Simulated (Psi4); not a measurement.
# SbClF2 (SMILES [F][Sb]([F])[Cl]): r2SCAN/def2-SVPD (core potential)

Aim: the vertical ionisation energy of SbClF2 at r2SCAN/def2-SVPD (core potential), from 2 runs. 

Program for the calculation: Psi4 1.11.

6 further runs of the same task are left out: 6 that didn't finish.

**1. The system as given**

The species is SbClF2 (4 atoms), meant as a singlet with charge 0. SMILES: `[F][Sb]([F])[Cl]`. The shape is that of a PBE0-D4/def2-TZVP optimisation.

Bond lengths: F1–Sb2 1.892 Å, Sb2–F3 1.892 Å, Sb2–Cl4 2.320 Å. Angles: F1–Sb2–F3 94.2°, F1–Sb2–Cl4 96.2°, F3–Sb2–Cl4 96.2°.

**2. The energy at r2SCAN/def2-SVPD (core potential)**

Contents of clf2sb.inp:

```
memory 1.6 GB

molecule molecule1 {
  F     -0.767400    -0.413500     1.417300
  Sb     0.373400     0.617600     0.314900
  F      1.445500    -0.856000    -0.194100
  Cl    -0.995900     0.591600    -1.558300
  units angstrom
  symmetry c1
}

set puream true
set e_convergence 1e-09
set d_convergence 1e-08
set scf_type pk
set dft_radial_points 99
set dft_spherical_points 590

e_tot, wfn = energy('r2scan/def2-SVPD', return_wfn=True)
```

Started as:

```bash
$ psi4 -n 1 clf2sb.inp clf2sb.out
```

clf2sb.out, cut to the lines that bear on the results:

```text
[...]
    !!!  WARNING: ECP capability is in beta. Please check occupations closely.  !!!
[...]
  Running in c1 symmetry.
[...]
  Nuclear repulsion =  271.833201235911247
[...]
  Multiplicity = 1
[...]
  Nalpha       = 29
  Nbeta        = 29
[...]
    Number of basis functions: 105
[...]
   @RKS iter   1:  -899.59823039646903   -1.14741e+00   7.99082e-03 ADIIS/DIIS
[...]
   @RKS iter  13:  -899.93607692626119   -5.68434e-13   1.98071e-09 DIIS
[...]
    Orbital Energies [Eh]
    ---------------------
    Doubly Occupied:
       1A   -101.194450     2A    -24.501291     3A    -24.501281
       4A     -9.392186     5A     -7.140879     6A     -7.134394
       7A     -7.134079     8A     -5.758985     9A     -3.986248
      10A     -3.986139    11A     -3.980334    12A     -1.356682
      13A     -1.351386    14A     -1.344872    15A     -1.344159
      16A     -1.340797    17A     -1.119855    18A     -1.095768
      19A     -0.800699    20A     -0.572053    21A     -0.442932
      22A     -0.428645    23A     -0.411168    24A     -0.384499
      25A     -0.383043    26A     -0.375429    27A     -0.327797
      28A     -0.322555    29A     -0.307741
[...]
  @RKS Final Energy:  -899.93607692626119
   => Energetics <=
    Nuclear Repulsion Energy =            271.8332012359112468
    One-Electron Energy =               -1875.1649916028368352
    Two-Electron Energy =                 771.9899423116222579
    DFT Exchange-Correlation Energy =     -68.5942288709578776
    Empirical Dispersion Energy =           0.0000000000000000
    VV10 Nonlocal Energy =                  0.0000000000000000
    Total Energy =                       -899.9360769262611939
[...]
 Multipole Moments:
 ------------------------------------------------------------------------------------
     Multipole            Electronic (a.u.)      Nuclear  (a.u.)        Total (a.u.)
 ------------------------------------------------------------------------------------
 L = 1.  Multiply by 2.5417464519 to convert [e a0] to [Debye]
 Dipole X            :         17.8183726          -17.3491903            0.4691823
 Dipole Y            :         17.1871758          -16.0176695            1.1695063
 Dipole Z            :         19.7492070          -19.4259887            0.3232183
 Magnitude           :                                                    1.3009024
[...]
```

It took 18 s on 1 thread of Intel Xeon 6975P-C (Granite Rapids), shared host; peak memory 0.65 GiB.

**3. The doublet cation: energy and gradient at U-r2SCAN/def2-SVPD (core potential)**

Contents of clf2sb.py:

```python
import psi4

psi4.set_memory(1600000000)
psi4.set_num_threads(1)
psi4.core.set_output_file('clf2sb.out', False)

m = psi4.geometry("""
1 2
F     -0.767400    -0.413500     1.417300
Sb     0.373400     0.617600     0.314900
F      1.445500    -0.856000    -0.194100
Cl    -0.995900     0.591600    -1.558300
symmetry c1
""")

psi4.set_options({
    'basis': 'def2-SVPD',
    'reference': 'uks',
    'puream': True,
    'e_convergence': 1e-09,
    'd_convergence': 1e-08,
    'scf_type': 'pk',
    'dft_radial_points': 99,
    'dft_spherical_points': 590,
    'maxiter': 200,
})

e, wfn = psi4.gradient("r2scan", molecule=m, return_wfn=True)
print('gradient / Eh bohr^-1')
print(e.np.round(6))
print(f'energy = {wfn.energy():.10f} Eh')
```

Started as:

```bash
$ python clf2sb.py
```

clf2sb.out, cut to the lines that bear on the results:

```text
[...]
    !!!  WARNING: ECP capability is in beta. Please check occupations closely.  !!!
[...]
  Running in c1 symmetry.
[...]
  Nuclear repulsion =  271.833201235911247
[...]
  Multiplicity = 2
[...]
  Nalpha       = 29
  Nbeta        = 28
[...]
    Number of basis functions: 105
[...]
   @UKS iter   1:  -899.06235793494454   -6.11541e-01   8.49866e-03 DIIS/ADIIS
[...]
   @UKS iter  17:  -899.51614721612782   -9.54969e-12   5.94146e-09 DIIS
[...]
   @S^2 Observed:                7.574801256E-01
[...]
  @UKS Final Energy:  -899.51614721612782
   => Energetics <=
    Nuclear Repulsion Energy =            271.8332012359112468
    One-Electron Energy =               -1860.3246094012388312
    Two-Electron Energy =                 757.2041374048103535
    DFT Exchange-Correlation Energy =     -68.2288764556105605
    Empirical Dispersion Energy =           0.0000000000000000
    VV10 Nonlocal Energy =                  0.0000000000000000
    Total Energy =                       -899.5161472161278198
[...]
 Multipole Moments:
 ------------------------------------------------------------------------------------
     Multipole            Electronic (a.u.)      Nuclear  (a.u.)        Total (a.u.)
 ------------------------------------------------------------------------------------
 L = 1.  Multiply by 2.5417464519 to convert [e a0] to [Debye]
 Dipole X            :         17.4652460          -17.3491903            0.1160556
 Dipole Y            :         17.3329770          -16.0176695            1.3153075
 Dipole Z            :         19.2242199          -19.4259887           -0.2017688
 Magnitude           :                                                    1.3357445
[...]
  -Total Gradient:
     Atom            X                  Y                   Z
    ------   -----------------  -----------------  -----------------
       1        0.001281763289    -0.002128643041    -0.008627876886
       2        0.001879266488     0.009190838016     0.000072734573
       3       -0.008887054887    -0.000104015177    -0.001219764015
       4        0.005324119807    -0.006873194777     0.009199719169
[...]
```

The script printed:

```text
gradient / Eh bohr^-1
[[ 1.282e-03 -2.129e-03 -8.628e-03]
 [ 1.879e-03  9.191e-03  7.300e-05]
 [-8.887e-03 -1.040e-04 -1.220e-03]
 [ 5.324e-03 -6.873e-03  9.200e-03]]
energy = -899.5161472161 Eh
```

Wall time 38 s (1 thread of Intel Xeon 6975P-C (Granite Rapids), shared host); peak memory 0.66 GiB.

**4. What came out**

At r2SCAN/def2-SVPD (core potential):

| quantity | value |
| --- | --- |
| singlet SbClF2: total energy | -899.93608 Eh |
| singlet SbClF2: dipole moment | 3.31 D |
| singlet SbClF2: HOMO energy | -8.37 eV |
| singlet SbClF2: LUMO energy | -2.47 eV |
| singlet SbClF2: HOMO–LUMO gap | 5.90 eV |
| doublet cation: total energy | -899.51615 Eh |
| doublet cation: HOMO energy (highest over α and β) | -15.27 eV |
| doublet cation: LUMO energy (lowest over α and β) | -14.44 eV |
| doublet cation: ⟨S²⟩ | 0.757 |
| doublet cation: largest force on an atom | 0.651 eV/Å |
| vertical ionisation energy (to the doublet cation) | 11.427 eV |

In words: Removing an electron at fixed nuclei costs 11.43 eV (264 kcal/mol). −ε(HOMO) before ionisation, 8.37 eV, is 3.05 eV below this ionisation energy.
